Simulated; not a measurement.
# Ba started on an F site and F started on a Ba site in perovskite LiBaF3, 40 atoms, charge 0

How does the host give way around this defect, and what happens to the levels at the gap? The levels of theory are PBEsol, HSE06 and r²SCAN.

All numbers are computed with an electronic-structure code (PAW, plane waves).

### 1 Starting point

40 atoms (24 F, 8 Ba, 8 Li); a = 7.917 Å, b = 7.917 Å, c = 7.917 Å, α = 90.00°, β = 90.00°, γ = 90.00°. All atoms were shaken off their sites by about 0.02 Å along each axis. Defect site 1: (0.250, 0.250, 0.500). Defect site 2: (0.000, 0.000, 0.000).

Steps to follow: (2) PBEsol relaxation at the single k point (¼, ¼, ¼), on 8 threads of Intel Xeon Platinum 8259CL at 2.50GHz; (3) HSE06 single point at the single k point (¼, ¼, ¼), on 8 threads of Intel Xeon Platinum 8259CL at 2.50GHz; (4) r²SCAN single point at the single k point (¼, ¼, ¼), on 8 threads of Intel Xeon Platinum 8259CL at 2.50GHz.

### 2 PBEsol relaxation in the fixed cell

in.yaml reads:

```yaml
crystal:
  lattice:
    - [7.917162, 0.000000, 0.000000]
    - [0.000000, 7.917162, 0.000000]
    - [0.000000, 0.000000, 7.917162]
  atoms:
    - { symbol: F, position: [0.000957, 0.998840, 0.996660] }
    - { symbol: F, position: [0.254959, 0.250222, 0.000423] }
    - { symbol: F, position: [0.249877, 0.753937, 0.998053] }
    - { symbol: F, position: [0.248566, 0.750387, 0.497378] }
    - { symbol: F, position: [0.754913, 0.248621, 0.002507] }
    - { symbol: F, position: [0.748624, 0.245787, 0.503295] }
    - { symbol: F, position: [0.746783, 0.752336, 0.002303] }
    - { symbol: F, position: [0.752495, 0.756712, 0.497669] }
    - { symbol: F, position: [0.001972, 0.249871, 0.247679] }
    - { symbol: F, position: [0.996450, 0.247609, 0.750630] }
    - { symbol: F, position: [0.998431, 0.750014, 0.249923] }
    - { symbol: F, position: [0.996033, 0.752195, 0.750846] }
    - { symbol: F, position: [0.499231, 0.249706, 0.253033] }
    - { symbol: F, position: [0.496846, 0.252361, 0.754132] }
    - { symbol: F, position: [0.497786, 0.750097, 0.251950] }
    - { symbol: F, position: [0.501035, 0.750667, 0.748479] }
    - { symbol: F, position: [0.252619, 0.997483, 0.249242] }
    - { symbol: F, position: [0.244971, 0.002236, 0.748697] }
    - { symbol: F, position: [0.249633, 0.501902, 0.247562] }
    - { symbol: F, position: [0.247763, 0.499459, 0.750788] }
    - { symbol: F, position: [0.750612, 0.997914, 0.251662] }
    - { symbol: F, position: [0.748158, 0.999199, 0.749653] }
    - { symbol: F, position: [0.746831, 0.498984, 0.245944] }
    - { symbol: F, position: [0.747855, 0.500089, 0.752056] }
    - { symbol: Ba, position: [0.001161, 0.997785, 0.501229] }
    - { symbol: Ba, position: [0.001363, 0.501375, 0.002868] }
    - { symbol: Ba, position: [0.001838, 0.499276, 0.498200] }
    - { symbol: Ba, position: [0.497925, 0.001875, 0.002402] }
    - { symbol: Ba, position: [0.496361, 0.004053, 0.501120] }
    - { symbol: Ba, position: [0.497870, 0.499023, 0.998955] }
    - { symbol: Ba, position: [0.496647, 0.498498, 0.501871] }
    - { symbol: Ba, position: [0.255325, 0.251217, 0.501907] }
    - { symbol: Li, position: [0.253057, 0.250421, 0.247278] }
    - { symbol: Li, position: [0.255133, 0.252516, 0.751697] }
    - { symbol: Li, position: [0.248149, 0.751317, 0.248858] }
    - { symbol: Li, position: [0.247103, 0.751819, 0.749010] }
    - { symbol: Li, position: [0.745058, 0.251017, 0.248410] }
    - { symbol: Li, position: [0.748118, 0.248845, 0.750691] }
    - { symbol: Li, position: [0.751876, 0.752495, 0.247217] }
    - { symbol: Li, position: [0.749797, 0.748210, 0.750955] }
  symmetry: { detect: false }
kpoints:
  mp_grid: { grid: [1, 1, 1], shift: [0.25, 0.25, 0.25] }
hamiltonian:
  xc: pbesol
scf:
  occupations: { method: fermi_dirac, width: 0.01 }
relax:
  f_tol: 0.03
  max_steps: 80
  escape_saddle: false
  adjacent_minimum: "off"
output:
  forces: true
  eigenvalues: true
  populations: true
```

Launch:

```
$ dft run in.yaml --threads 8 --pin off --max-ram 13300MiB --runs-dir r --events-out ev --progress --plain
```

What it wrote:

```text
Pseudopotentials: kind: paw
Functional definition: PBEsol
  exchange = pbesol_x
  correlation = pbesol_c
Crystal: 40 atoms, lattice volume = 496.259 Å³
Basis set: ecut = 420 eV, 9771 PW (Γ), exchange–correlation on 108×108×108 points (8 copies of the dense FFT grid, shifted against one another)
Bands: 176, of which v1, the nominal top of the filled ones, is band 136 counted from 1 (135 counted from 0)
Symmetry: 1 space group operations
k-points: 1
Non-local potential: F, projectors of the file, l = 0: 2, l = 1: 2, l = 2: 1
Non-local potential: Ba, projectors of the file, l = 0: 3, l = 1: 2, l = 2: 2, l = 3: 2
Non-local potential: Li, projectors of the file, l = 0: 3, l = 1: 2, l = 2: 1
PAW form: soft (Blöchl's): semilocal exchange-correlation on the pseudo side does not see the compensation charge
PAW frozen core: F, regenerated for the run's functional, and the local potential with it (the file was generated under x = pbe(κ = 0.804, μ = 0.2195149727645171), c = pbe(β = 0.06672455060314922))
PAW frozen core: Ba, regenerated for the run's functional, and the local potential with it (the file was generated under x = pbe(κ = 0.804, μ = 0.2195149727645171), c = pbe(β = 0.06672455060314922))
PAW one-centre angular grid: F, 110 points (default); XC on 64 Gauss nodes
PAW one-centre angular grid: Ba, 194 points (default); XC on 64 Gauss nodes
PAW one-centre angular grid: Li, 110 points (default); XC on 64 Gauss nodes
Initial density: superposition of atomic densities (neutral atoms: chi_scale 0, normalization atom), corrected by the library's trained network
Initial wavefunctions: pseudopotential atomic-orbital guess
Functional: x = pbesol(κ = 0.804, μ = 0.12345679012345678), c = pbesol(β = 0.046)
SCF iter   1: F=—  HF=-67786.918748 eV  |F-HF|=—  |Δ(HF+E_count)|=         —  Δρ=6.07e-2  dr2=2.26e1  ethr=1.77e-3  ⟨swp⟩=13.0  Hψ=1064  notcnv=0  defer=26
preconditioner: auto → Resta (q_TF=auto, 2.468 Å⁻¹)  ε∞=4.2  [insulator: Δε(μ)=0.033 eV  Ē_g=14.609 eV  σ=0.010 eV  W_gap=0.68  n_scr=122 (ndim 8)  ℏωp=26.0 eV  f_vac=0.006  D(μ)=54.54/eV (n_scr^D=738)  ε∞_Penn≈4.2]
SCF iter   2: F=—  HF=-67787.259336 eV  |F-HF|=—  |Δ(HF+E_count)|=   3.41e-1  Δρ=3.05e-2  dr2=5.56e0  ethr=1.77e-3  ⟨swp⟩=3.0  Hψ=309  notcnv=0  defer=35
[... 16 lines of SCF cycles left out ...]
SCF iter  19: F=—  HF=-67786.304633 eV  |F-HF|=—  |Δ(HF+E_count)|=   8.55e-2  Δρ=2.77e-2  dr2=5.87e0  ethr=8.72e-4  ⟨swp⟩=1.0  Hψ=203  notcnv=0  defer=35
SCF iter  20: F=—  HF=-67786.493741 eV  |F-HF|=—  |Δ(HF+E_count)|=   1.89e-1  Δρ=6.30e-2  dr2=2.24e1  ethr=8.72e-4  ⟨swp⟩=1.0  Hψ=141  notcnv=0  defer=35  recentre
[... from here the SCF cycle lines were not kept, up to the last twenty ...]
relax step   1: F+E_penalty+E_count = -67786.27987578 eV  Δ(F+E_penalty+E_count) = +0.000e0 eV  max|allowed force component| = 8.094e0 eV/Å  Δτ_max = 0.0000 Å  (56 SCF iters, dr2 threshold 2.25e-5 eV, accepted)
[... from here on, the SCF cycles and remarks between the steps are left out ...]
relax step   2: F+E_penalty+E_count = -67792.54996843 eV  Δ(F+E_penalty+E_count) = -6.270e0 eV  max|allowed force component| = 5.645e0 eV/Å  Δτ_max = 0.1992 Å  (21 SCF iters, dr2 threshold 1.00e-4 eV, accepted)
relax step   3: F+E_penalty+E_count = -67797.19323007 eV  Δ(F+E_penalty+E_count) = -4.643e0 eV  max|allowed force component| = 2.138e0 eV/Å  Δτ_max = 0.1950 Å  (8 SCF iters, dr2 threshold 1.00e-4 eV, accepted)
relax step   4: F+E_penalty+E_count = -67798.70038295 eV  Δ(F+E_penalty+E_count) = -1.507e0 eV  max|allowed force component| = 6.599e-1 eV/Å  Δτ_max = 0.1925 Å  (7 SCF iters, dr2 threshold 1.00e-4 eV, accepted)
relax step   5: F+E_penalty+E_count = -67799.09655133 eV  Δ(F+E_penalty+E_count) = -3.962e-1 eV  max|allowed force component| = 7.769e-1 eV/Å  Δτ_max = 0.1952 Å  (6 SCF iters, dr2 threshold 4.15e-5 eV, accepted)
relax step   6: F+E_penalty+E_count = -67799.78799162 eV  Δ(F+E_penalty+E_count) = -6.914e-1 eV  max|allowed force component| = 8.861e-1 eV/Å  Δτ_max = 0.1961 Å  (6 SCF iters, dr2 threshold 5.75e-5 eV, accepted)
relax step   7: F+E_penalty+E_count = -67800.53328800 eV  Δ(F+E_penalty+E_count) = -7.453e-1 eV  max|allowed force component| = 1.012e0 eV/Å  Δτ_max = 0.1956 Å  (6 SCF iters, dr2 threshold 1.00e-4 eV, accepted)
relax step   8: F+E_penalty+E_count = -67801.26953832 eV  Δ(F+E_penalty+E_count) = -7.363e-1 eV  max|allowed force component| = 8.198e-1 eV/Å  Δτ_max = 0.1949 Å  (6 SCF iters, dr2 threshold 1.00e-4 eV, accepted)
relax step   9: F+E_penalty+E_count = -67801.70056189 eV  Δ(F+E_penalty+E_count) = -4.310e-1 eV  max|allowed force component| = 9.620e-1 eV/Å  Δτ_max = 0.1950 Å  (6 SCF iters, dr2 threshold 1.00e-4 eV, accepted)
relax step  10: F+E_penalty+E_count = -67802.05533300 eV  Δ(F+E_penalty+E_count) = -3.548e-1 eV  max|allowed force component| = 6.550e-1 eV/Å  Δτ_max = 0.2000 Å  (6 SCF iters, dr2 threshold 1.00e-4 eV, accepted)
relax step  11: F+E_penalty+E_count = -67802.30271664 eV  Δ(F+E_penalty+E_count) = -2.474e-1 eV  max|allowed force component| = 3.928e-1 eV/Å  Δτ_max = 0.1977 Å  (5 SCF iters, dr2 threshold 1.00e-4 eV, accepted)
relax step  12: F+E_penalty+E_count = -67802.45278214 eV  Δ(F+E_penalty+E_count) = -1.501e-1 eV  max|allowed force component| = 2.010e-1 eV/Å  Δτ_max = 0.2000 Å  (5 SCF iters, dr2 threshold 5.55e-5 eV, accepted)
relax step  13: F+E_penalty+E_count = -67802.51457727 eV  Δ(F+E_penalty+E_count) = -6.180e-2 eV  max|allowed force component| = 8.857e-2 eV/Å  Δτ_max = 0.2000 Å  (7 SCF iters, dr2 threshold 1.06e-5 eV, accepted)
relax step  14: F+E_penalty+E_count = -67802.50663258 eV  Δ(F+E_penalty+E_count) = +7.945e-3 eV  max|allowed force component| = 1.262e-1 eV/Å  Δτ_max = 0.1072 Å  (7 SCF iters, dr2 threshold 1.52e-6 eV, rejected (line search))
relax step  15: F+E_penalty+E_count = -67802.52098160 eV  Δ(F+E_penalty+E_count) = -6.404e-3 eV  max|allowed force component| = 3.607e-2 eV/Å  Δτ_max = 0.0536 Å  (8 SCF iters, accepted)
relax step  16: F+E_penalty+E_count = -67802.52540120 eV  Δ(F+E_penalty+E_count) = -4.420e-3 eV  max|allowed force component| = 2.126e-2 eV/Å  Δτ_max = 0.1000 Å  (8 SCF iters, accepted)
relax step  17: F+E_penalty+E_count = -67802.52603235 eV  Δ(F+E_penalty+E_count) = -6.312e-4 eV  max|allowed force component| = 9.545e-2 eV/Å  Δτ_max = 0.0988 Å  (8 SCF iters, accepted)
relax step  18: F+E_penalty+E_count = -67802.52705279 eV  Δ(F+E_penalty+E_count) = -1.020e-3 eV  max|allowed force component| = 1.064e-1 eV/Å  Δτ_max = 0.0279 Å  (5 SCF iters, dr2 threshold 3.17e-6 eV, accepted)
relax step  19: F+E_penalty+E_count = -67802.54352415 eV  Δ(F+E_penalty+E_count) = -1.647e-2 eV  max|allowed force component| = 5.635e-2 eV/Å  Δτ_max = 0.2000 Å  (7 SCF iters, dr2 threshold 1.13e-5 eV, accepted)
relax step  20: F+E_penalty+E_count = -67802.56034095 eV  Δ(F+E_penalty+E_count) = -1.682e-2 eV  max|allowed force component| = 1.445e-1 eV/Å  Δτ_max = 0.1945 Å  (8 SCF iters, accepted)
relax step  21: F+E_penalty+E_count = -67802.57348939 eV  Δ(F+E_penalty+E_count) = -1.315e-2 eV  max|allowed force component| = 3.802e-1 eV/Å  Δτ_max = 0.1948 Å  (7 SCF iters, dr2 threshold 5.86e-6 eV, accepted)
relax step  22: F+E_penalty+E_count = -67802.59089372 eV  Δ(F+E_penalty+E_count) = -1.740e-2 eV  max|allowed force component| = 2.343e-1 eV/Å  Δτ_max = 0.0290 Å  (4 SCF iters, dr2 threshold 1.00e-4 eV, accepted)
relax step  23: F+E_penalty+E_count = -67802.65611711 eV  Δ(F+E_penalty+E_count) = -6.522e-2 eV  max|allowed force component| = 3.823e-1 eV/Å  Δτ_max = 0.2000 Å  (6 SCF iters, dr2 threshold 2.08e-5 eV, accepted)
relax step  24: F+E_penalty+E_count = -67802.73042394 eV  Δ(F+E_penalty+E_count) = -7.431e-2 eV  max|allowed force component| = 4.361e-1 eV/Å  Δτ_max = 0.1935 Å  (5 SCF iters, dr2 threshold 5.55e-5 eV, accepted)
relax step  25: F+E_penalty+E_count = -67802.80722311 eV  Δ(F+E_penalty+E_count) = -7.680e-2 eV  max|allowed force component| = 3.331e-1 eV/Å  Δτ_max = 0.2000 Å  (5 SCF iters, dr2 threshold 1.00e-4 eV, accepted)
relax step  26: F+E_penalty+E_count = -67802.87071893 eV  Δ(F+E_penalty+E_count) = -6.350e-2 eV  max|allowed force component| = 1.387e-1 eV/Å  Δτ_max = 0.1947 Å  (5 SCF iters, dr2 threshold 6.47e-5 eV, accepted)
relax step  27: F+E_penalty+E_count = -67802.92831851 eV  Δ(F+E_penalty+E_count) = -5.760e-2 eV  max|allowed force component| = 8.512e-2 eV/Å  Δτ_max = 0.2000 Å  (7 SCF iters, dr2 threshold 3.34e-6 eV, accepted)
relax step  28: F+E_penalty+E_count = -67802.95395218 eV  Δ(F+E_penalty+E_count) = -2.563e-2 eV  max|allowed force component| = 2.296e-1 eV/Å  Δτ_max = 0.1971 Å  (8 SCF iters, dr2 threshold 1.26e-6 eV, accepted)
relax step  29: F+E_penalty+E_count = -67802.94833595 eV  Δ(F+E_penalty+E_count) = +5.616e-3 eV  max|allowed force component| = 3.322e-1 eV/Å  Δτ_max = 0.1941 Å  (6 SCF iters, dr2 threshold 1.98e-5 eV, rejected (line search))
relax step  30: F+E_penalty+E_count = -67802.99474287 eV  Δ(F+E_penalty+E_count) = -4.079e-2 eV  max|allowed force component| = 1.310e-1 eV/Å  Δτ_max = 0.0970 Å  (8 SCF iters, accepted)
relax step  31: F+E_penalty+E_count = -67803.03537657 eV  Δ(F+E_penalty+E_count) = -4.063e-2 eV  max|allowed force component| = 7.905e-2 eV/Å  Δτ_max = 0.0976 Å  (6 SCF iters, dr2 threshold 5.59e-6 eV, accepted)
relax step  32: F+E_penalty+E_count = -67803.09106304 eV  Δ(F+E_penalty+E_count) = -5.569e-2 eV  max|allowed force component| = 1.728e-1 eV/Å  Δτ_max = 0.1438 Å  (7 SCF iters, dr2 threshold 2.03e-6 eV, accepted)
relax step  33: F+E_penalty+E_count = -67803.18996866 eV  Δ(F+E_penalty+E_count) = -9.891e-2 eV  max|allowed force component| = 2.986e-1 eV/Å  Δτ_max = 0.1951 Å  (7 SCF iters, dr2 threshold 1.09e-5 eV, accepted)
relax step  34: F+E_penalty+E_count = -67803.34492544 eV  Δ(F+E_penalty+E_count) = -1.550e-1 eV  max|allowed force component| = 3.823e-1 eV/Å  Δτ_max = 0.1990 Å  (7 SCF iters, dr2 threshold 8.91e-5 eV, accepted)
relax step  35: F+E_penalty+E_count = -67803.55346000 eV  Δ(F+E_penalty+E_count) = -2.085e-1 eV  max|allowed force component| = 3.732e-1 eV/Å  Δτ_max = 0.1949 Å  (7 SCF iters, dr2 threshold 1.00e-4 eV, accepted)
relax step  36: F+E_penalty+E_count = -67803.73621041 eV  Δ(F+E_penalty+E_count) = -1.828e-1 eV  max|allowed force component| = 4.371e-1 eV/Å  Δτ_max = 0.1951 Å  (7 SCF iters, dr2 threshold 1.00e-4 eV, accepted)
relax step  37: F+E_penalty+E_count = -67803.94076085 eV  Δ(F+E_penalty+E_count) = -2.046e-1 eV  max|allowed force component| = 2.520e-1 eV/Å  Δτ_max = 0.1953 Å  (6 SCF iters, dr2 threshold 1.00e-4 eV, accepted)
relax step  38: F+E_penalty+E_count = -67804.11479858 eV  Δ(F+E_penalty+E_count) = -1.740e-1 eV  max|allowed force component| = 2.369e-1 eV/Å  Δτ_max = 0.1949 Å  (6 SCF iters, dr2 threshold 2.11e-5 eV, accepted)
relax step  39: F+E_penalty+E_count = -67804.23837709 eV  Δ(F+E_penalty+E_count) = -1.236e-1 eV  max|allowed force component| = 1.894e-1 eV/Å  Δτ_max = 0.1923 Å  (6 SCF iters, dr2 threshold 1.87e-5 eV, accepted)
relax step  40: F+E_penalty+E_count = -67804.32609425 eV  Δ(F+E_penalty+E_count) = -8.772e-2 eV  max|allowed force component| = 1.657e-1 eV/Å  Δτ_max = 0.2000 Å  (6 SCF iters, dr2 threshold 2.29e-5 eV, accepted)
relax step  41: F+E_penalty+E_count = -67804.38586777 eV  Δ(F+E_penalty+E_count) = -5.977e-2 eV  max|allowed force component| = 7.778e-2 eV/Å  Δτ_max = 0.1309 Å  (6 SCF iters, dr2 threshold 1.76e-5 eV, accepted)
relax step  42: F+E_penalty+E_count = -67804.39446932 eV  Δ(F+E_penalty+E_count) = -8.602e-3 eV  max|allowed force component| = 4.115e-2 eV/Å  Δτ_max = 0.0477 Å  (6 SCF iters, dr2 threshold 1.33e-6 eV, accepted)
relax step  43: F+E_penalty+E_count = -67804.39749076 eV  Δ(F+E_penalty+E_count) = -3.021e-3 eV  max|allowed force component| = 1.263e-2 eV/Å  Δτ_max = 0.0339 Å  (7 SCF iters, accepted)
SCF converged after 7 iterations
Free energy (F): -67804.397491 eV
Harris-Foulkes:  -67804.397491 eV  (|F-HF|=6.91e-9)
Internal energy: -67804.397491 eV  (E = F + TS)
E sigma→0 (E₀):  -67804.397491 eV
Fermi energy:    8.829105 eV
--- Per-component energies (eV) ---
  E_band       = -1152.619818
  E_kinetic    = 6540.946827
  E_local      = -15869.699814  (includes V_loc(G=0)·N_el)
  E_nonlocal   = 1978.032522
  E_hartree    = 5924.826961
  E_xc         = -3343.995475
  E_vxc        = -3677.960016  (∫ρ·V_xc dr)
  E_paw        = -45932.555662  (= ΣΔE_a)
  E_vpaw       = -1973.640782  (= ΣTr[D̂ρ^β])
  E_aug_tail   = 0.049001  (compensation charges beyond the density's cutoff)
  E_ewald      = -17104.231938
  E_core_change = 2.230088  (= ΣΔE_core)
  E_smearing   = -0.000000  (= −TS)
  E_closure    = 0.000000  (closes the sum)
  Σ components = -67804.397491   (vs F -67804.397491, Δ=0.00e0)
--- Forces (eV/Å), atoms counted from 1 ---
  atom   1  F      0.00636299     0.00286568     0.00395852
  atom   2  F     -0.00618444    -0.00171301    -0.00739981
[... 2 atoms left out ...]
  atom   5  F     -0.00363740     0.00661627     0.00388152
[... 3 atoms left out ...]
  atom   9  F     -0.00072533    -0.00109782     0.00411640
  atom  10  F      0.00608073     0.00111770    -0.01198510
[... 2 atoms left out ...]
  atom  13  F      0.00091206     0.00441722     0.00116652
[... 3 atoms left out ...]
  atom  17  F     -0.00109123     0.00059240     0.00061998
[... 7 atoms left out ...]
  atom  25  Ba     0.00095523     0.00077454    -0.00105094
  atom  26  Ba     0.00326136     0.00646077     0.00707029
[... 2 atoms left out ...]
  atom  29  Ba    -0.00485423     0.00523263    -0.00104253
[... 2 atoms left out ...]
  atom  32  Ba     0.00473397    -0.00343052     0.00229786
  atom  33  Li    -0.00304334    -0.00153874    -0.00341802
  atom  34  Li     0.00884610    -0.01262632     0.00277065
  atom  35  Li    -0.00140256     0.00027389     0.00208003
[... 1 atom left out ...]
  atom  37  Li    -0.01104887     0.00393696     0.00874875
[... 3 atoms left out ...]
  max |Σ_I F_I| component: 1.21e-4 eV/Å
--- Band table (eV) ---
  k-point 0: bands = [... 124 lower levels ..., "4.7280", "4.7501", "4.7667", "4.8073", "4.8435", "4.8611", "4.8950", "4.9689", "4.9984", "5.0552", "5.1205", "5.3549", "12.3033", "12.5513", "12.6660", "13.0125", "13.0634", "13.1084", "13.5403", "13.6333", "13.7578", "13.7844", "13.8953", "13.9931", ... 28 higher levels ...]
--- Relaxed structure (43 steps of the walk, 41 accepted, 0 SCFs on fresh bases) ---
  F+E_penalty+E_count = -67804.39749076 eV   max|allowed force component| = 1.263e-2 eV/Å
  atoms:
    - { symbol: F, position: [-0.005071092589067281, 1.2497164674374681, 1.1840025880350193] }
    - { symbol: F, position: [0.3282731288558666, 0.24852248065965038, 0.01147413516414624] }
[... 6 atoms left out ...]
    - { symbol: F, position: [0.2065316259969815, 0.25609306391975795, 0.45285144381022757] }
[... 3 atoms left out ...]
    - { symbol: F, position: [0.5078951273461324, 0.25644764822405774, 0.29016216408686213] }
[... 3 atoms left out ...]
    - { symbol: F, position: [0.26889454189118667, 0.9955687982368767, 0.23302988426040952] }
[... 7 atoms left out ...]
    - { symbol: Ba, position: [0.005968520833860614, 0.9834930331524614, 0.4305757705193422] }
[... 6 atoms left out ...]
    - { symbol: Ba, position: [0.19414723230430928, 0.20306427431514043, 0.753018818831449] }
    - { symbol: Li, position: [0.25451830621197086, 0.24842580237859158, 0.2256200027224044] }
[... 1 atom left out ...]
    - { symbol: Li, position: [0.25712558458381013, 0.7515956100777966, 0.21291039699014833] }
[... 5 atoms left out; the next input holds them all, rounded ...]
--- Löwdin populations: 40 sites ---
  site symbol       q [e]
     0      F      7.7445
     1      F      7.7533
[... 6 atoms left out ...]
     8      F      7.7529
[... 3 atoms left out ...]
    12      F      7.7470
[... 3 atoms left out ...]
    16      F      7.7481
[... 7 atoms left out ...]
    24     Ba      8.1347
[... 6 atoms left out ...]
    31     Ba      8.1416
    32     Li      2.2959
[... 1 atom left out ...]
    34     Li      2.3022
[... 5 atoms left out ...]
  spilling = 0.009444 (of n_electrons = 272.000000)
```

Wall time 2 min (8 threads of Intel Xeon Platinum 8259CL at 2.50GHz, shared host); peak memory 0.95 GiB.

Recorded steps of the relaxation, one in 2:

```csv
accepted step,energy change (eV),largest force component (eV/Å),SCF cycles
1,0.000,8.094,56
3,-10.913,2.138,8
5,-12.817,0.777,6
7,-14.253,1.012,6
9,-15.421,0.962,6
11,-16.023,0.393,5
13,-16.235,0.089,7
15,-16.246,0.021,8
17,-16.247,0.106,5
19,-16.280,0.144,8
21,-16.311,0.234,4
23,-16.451,0.436,5
25,-16.591,0.139,5
27,-16.674,0.230,8
29,-16.756,0.079,6
31,-16.910,0.299,7
33,-17.274,0.373,7
35,-17.661,0.252,6
37,-17.959,0.189,6
39,-18.106,0.078,6
41,-18.118,0.013,7
```

Largest shifts, less the median shift:

```csv
atom,shift (Å),dx,dy,dz
Li34,4.075,-3.069,-1.041,2.470
F1,2.641,-0.108,2.001,1.721
F9,2.429,1.559,0.064,1.862
Ba32,2.320,-0.544,-0.367,2.226
F10,1.186,-0.639,-0.062,0.997
F5,0.739,-0.677,-0.048,0.293
F18,0.701,0.538,-0.407,-0.190
F2,0.613,0.520,0.001,0.325
```

Neighbours of the placed atom Ba32, before and after:

```csv
atom,before (Å),after (Å),own shift (Å)
F10,2.842,2.286,0.958
F18,2.777,2.293,0.847
F2,3.947,2.333,0.587
F9,2.842,2.415,2.294
F20,2.784,2.442,0.279
F14,2.765,2.567,0.516
Ba25,2.842,3.429,0.572
Li34,1.978,3.429,3.893
```

Spacing of the frontier levels at the single k point (¼, ¼, ¼): 6.95 eV (5.355 to 12.303 eV).

(Part 1 of 3 ends here.)
